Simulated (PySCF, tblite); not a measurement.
# C4H10Ge: geometry, infrared bands and NMR shifts

Aim: predict the infrared bands and NMR shifts of C4H10Ge (`C[C@@H]1C[CH2][GeH2]1`).

The runs use tblite 0.8.0 and PySCF 2.14.0, with density-fitted response routines of our own; the level of theory stands in each step. All values are computed, except where a source is named. Atoms are numbered from 0 throughout.

## (1) The starting structure

15 atoms, charge 0, multiplicity 1; geometry from: force field or distance geometry start.

Bonds of the start (Å): C0–C1 1.51, C1–C2 1.52, C2–C3 1.52, C3–Ge4 1.92, Ge4–C1 1.91, C0–H5 1.11, C0–H6 1.10, C0–H7 1.10, C1–H8 1.11, C2–H9 1.09, C2–H10 1.13, C3–H11 1.12, C3–H12 1.09, Ge4–H13 1.54, Ge4–H14 1.54.

## (2) Optimising the geometry with GFN2-xTB

Job settings and geometry (Å):

```
{"job": {"kind": "relax", "xc": "GFN2-xTB", "basis": "xTB"}, "charge": 0, "multiplicity": 1}
C      1.582300    -0.237100    -0.537100
C      0.556800     0.610700     0.171800
C     -0.201500    -0.223100     1.196400
C     -1.043300    -0.824100     0.087500
Ge    -1.120000     0.921200    -0.698200
H      2.597800     0.036600    -0.196200
H      1.447700    -1.296400    -0.282300
H      1.475700    -0.139000    -1.624900
H      0.996800     1.531500     0.611200
H      0.426600    -0.896500     1.775900
H     -0.874600     0.457500     1.787800
H     -2.062500    -1.163000     0.421700
H     -0.563800    -1.579000    -0.532800
H     -1.084500     0.994500    -2.234900
H     -2.137800     1.814100     0.032200
```

Run with:

```
$ OMP_NUM_THREADS=1 python probes_run.py task.json out
```

This one command runs all jobs of the session in turn.

The log of the run:

```text
step      E/eV     max force
  0    -421.98507    3.741
  1    -422.29027    1.225
  2    -422.39681    1.249
  3    -422.54793    0.791
  4    -422.59477    0.561
  5    -422.63279    0.509
  6    -422.65896    0.449
  7    -422.68371    0.508
  8    -422.69851    0.363
  9    -422.70897    0.264
 10    -422.71865    0.254
 11    -422.73088    0.488
 12    -422.74524    0.538
 13    -422.75590    0.328
 14    -422.76152    0.194
 15    -422.76568    0.207
 16    -422.77120    0.296
 17    -422.77951    0.377
 18    -422.78959    0.324
 19    -422.79878    0.223
 20    -422.80590    0.225
 21    -422.81287    0.221
 22    -422.82091    0.234
 23    -422.82898    0.232
 24    -422.83598    0.203
 25    -422.84137    0.192
 26    -422.84565    0.182
 27    -422.84996    0.188
 28    -422.85461    0.225
 29    -422.85881    0.162
 30    -422.86155    0.112
 31    -422.86328    0.122
 32    -422.86506    0.123
 33    -422.86732    0.151
 34    -422.87034    0.148
 35    -422.87400    0.174
 36    -422.87930    0.269
 37    -422.88377    0.312
 38    -422.89228    0.241
 39    -422.89833    0.204
 40    -422.90139    0.171
 41    -422.90487    0.255
 42    -422.90864    0.163
 43    -422.91207    0.119
 44    -422.91434    0.136
 45    -422.91850    0.228
 46    -422.92324    0.317
 47    -422.92653    0.277
 48    -422.93308    0.206
 49    -422.93597    0.157
 50    -422.93916    0.150
 51    -422.94107    0.150
 52    -422.94459    0.123
 53    -422.94674    0.104
 54    -422.94779    0.116
 55    -422.94872    0.076
 56    -422.94929    0.048
 57    -422.94980    0.054
 58    -422.95026    0.061
 59    -422.95082    0.055
 60    -422.95126    0.041
 61    -422.95152    0.037
 62    -422.95168    0.031
 63    -422.95182    0.026
 64    -422.95192    0.020
 65    -422.95198    0.017
 66    -422.95202    0.016
 67    -422.95205    0.014
 68    -422.95208    0.012
 69    -422.95210    0.012
 70    -422.95212    0.011
 71    -422.95214    0.010
 72    -422.95215    0.009
```

Along the way: (not every step is listed)

```csv
step,energy from step 0 (eV),largest force (eV/Å)
0,0.0000,3.7414
1,-0.3052,1.2247
2,-0.4117,1.2487
3,-0.5629,0.7909
4,-0.6097,0.5608
5,-0.6477,0.5093
6,-0.6739,0.4491
7,-0.6986,0.5083
8,-0.7134,0.3627
13,-0.7708,0.3281
18,-0.8045,0.3242
23,-0.8439,0.2319
28,-0.8695,0.2248
33,-0.8822,0.1515
38,-0.9072,0.2410
43,-0.9270,0.1194
48,-0.9480,0.2056
53,-0.9617,0.1040
58,-0.9652,0.0607
63,-0.9667,0.0257
67,-0.9670,0.0141
68,-0.9670,0.0121
69,-0.9670,0.0121
70,-0.9670,0.0110
71,-0.9671,0.0099
72,-0.9671,0.0091
```

Distances of close pairs at the start and the end, largest changes first:

```csv
bond,before (Å),after (Å),change (Å)
C1–Ge4,1.914,2.006,+0.091
C3–Ge4,1.916,1.989,+0.073
C3–H11,1.125,1.088,-0.037
C2–H10,1.125,1.090,-0.035
C2–C3,1.516,1.546,+0.029
Ge4–H13,1.539,1.513,-0.026
C1–C2,1.523,1.549,+0.026
Ge4–H14,1.538,1.514,-0.025
```

The next job starts from the end point, and lists it.

## (3) Vibrational analysis with GFN2-xTB

Job settings and geometry (Å):

```
{"job": {"kind": "ir", "xc": "GFN2-xTB", "basis": "xTB"}, "charge": 0, "multiplicity": 1}
C      1.799585     0.128825    -0.517840
C      0.531751     0.583968     0.183453
C     -0.112325    -0.505142     1.076839
C     -1.506497    -0.713568     0.442441
Ge    -1.129574     0.668377    -0.937202
H      2.579779    -0.106434     0.206145
H      1.605077    -0.761744    -1.114688
H      2.169847     0.909535    -1.180975
H      0.743801     1.488619     0.756669
H      0.476268    -1.422495     1.063293
H     -0.186587    -0.178391     2.113802
H     -2.319984    -0.489749     1.129577
H     -1.654819    -1.727653     0.076911
H     -1.020114     0.213739    -2.376164
H     -1.980621     1.920103    -0.944174
```

The log of the run:

```text
mode    cm-1     km/mol
  1     -81.3      0.16
  2     197.8      0.14
  3     234.9      0.12
  4     333.6      2.44
  5     375.7     23.80
  6     425.7     16.63
  7     485.8      5.60
  8     547.3     97.96
  9     594.9    166.94
 10     690.5     11.95
 11     706.3     37.13
 12     818.7    267.94
 13     853.4     18.16
 14     910.4      1.94
 15     987.5     12.43
 16    1011.1      1.25
 17    1030.6      2.37
 18    1113.1      3.35
 19    1140.5      4.00
 20    1168.9      1.63
 21    1188.6      6.91
 22    1216.9      0.41
 23    1282.1      0.94
 24    1304.8      0.13
 25    1410.0      1.06
 26    1451.6      1.01
 27    1491.0      0.57
 28    1499.6      2.04
 29    1503.5      1.38
 30    1857.0    333.69
 31    1946.8    600.98
 32    2939.1     36.62
 33    2973.6      2.22
 34    2990.1     23.10
 35    2991.8     61.64
 36    2996.6     63.40
 37    3000.6     55.63
 38    3004.2     75.28
 39    3013.0     31.14
```

The strongest bands and the atoms that carry them (share of the mass-weighted mode):

```csv
cm⁻¹,km/mol,atoms
547,98.0,"H13 57 %, H14 16 %, C1 11 %, C3 10 %"
595,166.9,"H14 27 %, C1 24 %, Ge4 14 %, C3 13 %"
819,267.9,"H13 48 %, H14 47 %"
1857,333.7,"H14 53 %, H13 46 %"
1947,601.0,"H13 53 %, H14 46 %"
2992,61.6,"H12 47 %, H10 28 %"
2997,63.4,"H5 68 %, H6 12 %"
3004,75.3,"H6 59 %, H5 13 %, H7 11 %"
```

## (4) Shielding tensors: PBE0/pcSseg-1

Same as in step 3 but for these lines:

```diff
@@ -1,2 +1,2 @@
-{"job": {"kind": "ir", "xc": "GFN2-xTB", "basis": "xTB"}, "charge": 0, "multiplicity": 1}
+{"job": {"kind": "nmr", "xc": "PBE0", "basis": "pcSseg-1"}, "charge": 0, "multiplicity": 1}
 C      1.799585     0.128825    -0.517840
```

With the program's defaults for keys left out, this is: GIAO PBE0/pcSseg-1 NMR shielding, non-relativistic, gas phase.

The log of the run:

```text
coarse grid: 52856 points
cycle   1  E = -2234.6309797751  dE = -3.077e-01  |g| = 9.224e-01  |ddm| = 3.448e+00
cycle   2  E = -2234.5643855417  dE =  6.659e-02  |g| = 1.022e+00  |ddm| = 1.150e+00
cycle   3  E = -2234.7112688571  dE = -1.469e-01  |g| = 1.268e-01  |ddm| = 8.129e-01
cycle   4  E = -2234.7150261617  dE = -3.757e-03  |g| = 4.856e-02  |ddm| = 1.551e-01
cycle   5  E = -2234.7155377494  dE = -5.116e-04  |g| = 5.491e-03  |ddm| = 4.380e-02
cycle   6  E = -2234.7155445034  dE = -6.754e-06  |g| = 1.428e-03  |ddm| = 8.186e-03
final grid: 111592 points
cycle   7  E = -2234.7156016376  dE =  8.039e-08  |g| = 1.669e-03  |ddm| = 4.132e-03
cycle   8  E = -2234.7156011958  dE =  4.418e-07  |g| = 2.227e-03  |ddm| = 3.853e-03
cycle   9  E = -2234.7156023654  dE = -1.170e-06  |g| = 1.541e-04  |ddm| = 2.025e-03
cycle  10  E = -2234.7156023709  dE = -5.567e-09  |g| = 2.328e-05  |ddm| = 1.983e-04
cycle  11  E = -2234.7156023710  dE = -9.322e-11  |g| = 2.290e-06  |ddm| = 1.941e-05
converged SCF energy = -2234.7156023710

GIAO shielding tensors (ppm)
atom      isotropic    diamagn.    paramagn.     s11        s22        s33       span
  0 C      163.025     245.436     -82.411    145.675    160.659    182.740     37.065
  1 C      154.129     248.481     -94.352    123.859    160.859    177.668     53.808
  2 C      152.650     248.366     -95.716    124.385    154.339    179.225     54.840
  3 C      175.726     250.343     -74.617    149.661    175.001    202.516     52.855
  4 Ge    1444.205    2755.812   -1311.606   1344.670   1426.760   1561.186    216.516
  5 H       30.335      29.106       1.229     25.750     27.664     37.590     11.840
  6 H       30.192      30.214      -0.023     26.211     29.837     34.527      8.316
  7 H       30.437      29.040       1.398     25.825     27.866     37.621     11.796
  8 H       29.217      31.891      -2.675     25.443     28.270     33.936      8.493
  9 H       29.875      31.597      -1.722     25.516     29.201     34.907      9.391
 10 H       29.023      31.130      -2.107     24.661     27.690     34.718     10.057
 11 H       29.939      30.032      -0.093     25.886     27.126     36.805     10.919
 12 H       29.877      30.145      -0.268     25.938     26.827     36.867     10.929
 13 H       27.163      29.221      -2.057     21.549     22.433     37.508     15.959
 14 H       26.854      29.147      -2.293     21.097     21.667     37.797     16.701
```

Wall time 18 s (1 thread of Arm Neoverse V1, shared host); peak memory 0.71 GiB.

The references, computed at this level on geometries of the same kind, shield at (ppm): 1H TMS 31.72, 13C TMS 186.9, 73Ge GeMe4 1331. Their shielding less the atom's gives the shift. The references are single molecules in the gas phase. Atoms listed in one row are averaged.

```csv
atoms,environment,σ (ppm),δ (ppm)
C2,sp3 CH2 in a ring,152.7,34.3
C1,sp3 CH bonded to Ge,154.1,32.8
C0,methyl carbon,163.0,23.9
C3,sp3 CH2 bonded to Ge,175.7,11.2
H14,"hydrogen on a germanium bonded to 2 C, in a 4-membered ring",26.85,4.86
H13,"hydrogen on a germanium bonded to 2 C, in a 4-membered ring",27.16,4.55
H10,hydrogen on an sp3 CH2 in a ring,29.02,2.69
H8,hydrogen on an sp3 CH bonded to Ge,29.22,2.50
H9,hydrogen on an sp3 CH2 in a ring,29.88,1.84
H12,hydrogen on an sp3 CH2 bonded to Ge,29.88,1.84
H11,hydrogen on an sp3 CH2 bonded to Ge,29.94,1.78
"H5, H6, H7",hydrogen on a methyl carbon,30.32,1.40
Ge4,"germanium bonded to 2 C, 2 H, in a 4-membered ring",1444,-113
```

The run also stored atomic charges by several schemes (e):

```csv
atoms,Mulliken,IAO,Hirshfeld,ESP fit
C0,-0.19,-0.41,-0.12,-0.51
C1,-0.56,-0.32,-0.10,0.20
C2,-0.13,-0.26,-0.08,-0.12
C3,-0.46,-0.51,-0.16,-0.22
Ge4,0.42,0.57,0.33,0.18
```

Mayer bond orders: C0–C1 1.02, C1–C2 0.94, C2–C3 0.98, C3–Ge4 0.97, Ge4–C1 0.92.

Ring of atoms C1, C2, C3, Ge4: NICS(0) 1.7, NICS(1) 0.4, NICS(1)zz 7.1 ppm (means of both faces).

## (5) Outcome

```
                                                              quantity                                               value
                             strongest single infrared mode (GFN2-xTB)                               1947 cm⁻¹, 601 km/mol
                                          zero-point energy (GFN2-xTB)                                       76.8 kcal/mol
                                13C shifts against TMS (PBE0/pcSseg-1)                          34.3, 32.8, 23.9, 11.2 ppm
1H shifts against TMS (PBE0/pcSseg-1, means over atoms taken as alike)  4.86, 4.55, 2.69, 2.50, 1.84, 1.84, 1.78, 1.40 ppm
                             73Ge shifts against GeMe4 (PBE0/pcSseg-1)                                            -113 ppm
```

Over 72 steps the energy fell by 0.967 eV; of the close pairs, C1–Ge4 changed most, 1.914 to 2.006 Å. The lowest mode is imaginary (81i cm⁻¹), so the xTB geometry is not a minimum. The strongest single mode, at 1947 cm⁻¹, moves mainly H13 and H14. Unscaled tight-binding wavenumbers are off by several per cent, some by more. Its intensities can rank the bands wrongly. At PBE0/pcSseg-1: The widest tensor belongs to Ge4: span 217 ppm, with a paramagnetic part of -1312 ppm. Spin-orbit coupling is left out, which matters for shieldings and couplings at and beside the heavy atoms.
